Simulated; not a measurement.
# BaFeO3: the cost of one run

Method: DFT PBE, scalar-relativistic, plane waves, PAW.

The COD entry's cell or inner coordinates are ideal or old and differ from later refinements, so a difference from it is no clean test against experiment.

## 1. The system as given

Symmetry: Pm-3m, No. 221, cubic system. The conventional cell has a = 4.020 Å, b = 4.020 Å, c = 4.020 Å, α = 90.00°, β = 90.00°, γ = 90.00°. Ba (site symmetry m-3m) is surrounded by 12 O at 2.84 Å. Fe (site symmetry m-3m) is surrounded by 6 O at 2.01 Å. O (site symmetry 4/mmm) is surrounded by 2 Fe at 2.01 Å and 4 Ba at 2.84 Å.

Coordinates:

```
Ba Fe O
1.0
     4.02000    0.00000    0.00000
     0.00000    4.02000    0.00000
     0.00000    0.00000    4.02000
Ba Fe O
1 1 3
Cartesian
  0.0000 0.0000 0.0000
  2.0100 2.0100 2.0100
  2.0100 2.0100 0.0000
  0.0000 2.0100 2.0100
  2.0100 0.0000 2.0100
```

The moments start at Fe 4.00 μB.

## 2. First run, at the start cell

File input.yaml:

```yaml
crystal:
  lattice:
    - [4.02, 0.0, 0.0]
    - [0.0, 4.02, 0.0]
    - [0.0, 0.0, 4.02]
  atoms:
    - { symbol: Ba, position: [0.0, 0.0, 0.0] }
    - { symbol: Fe, position: [0.5, 0.5, 0.5], spin: 4.0 }
    - { symbol: O, position: [0.5, 0.5, 0.0] }
    - { symbol: O, position: [0.0, 0.5, 0.5] }
    - { symbol: O, position: [0.5, 0.0, 0.5] }
basis:
  ecutwfc: 420
  ecutrho_ratio: 4
kpoints:
  mp_grid: { grid: [8, 8, 8] }
hamiltonian:
  xc: pbe
scf:
  occupations: { method: gaussian, width: 0.05 }
output:
  forces: true
  stress: true
  eigenvalues: true
  populations: true
magnetization:
  spin_polarized: true
```

Started as:

```
dft run input.yaml --threads 4 --pin off --max-ram 10240MiB --backend cpu --events-out ev --progress --plain --runs-dir out
```

Q: Estimate wall time and peak memory on 4 threads of Intel Xeon Platinum 8488C (Sapphire Rapids), shared host.

About 3.8 s, with a peak of 0.53 GiB.
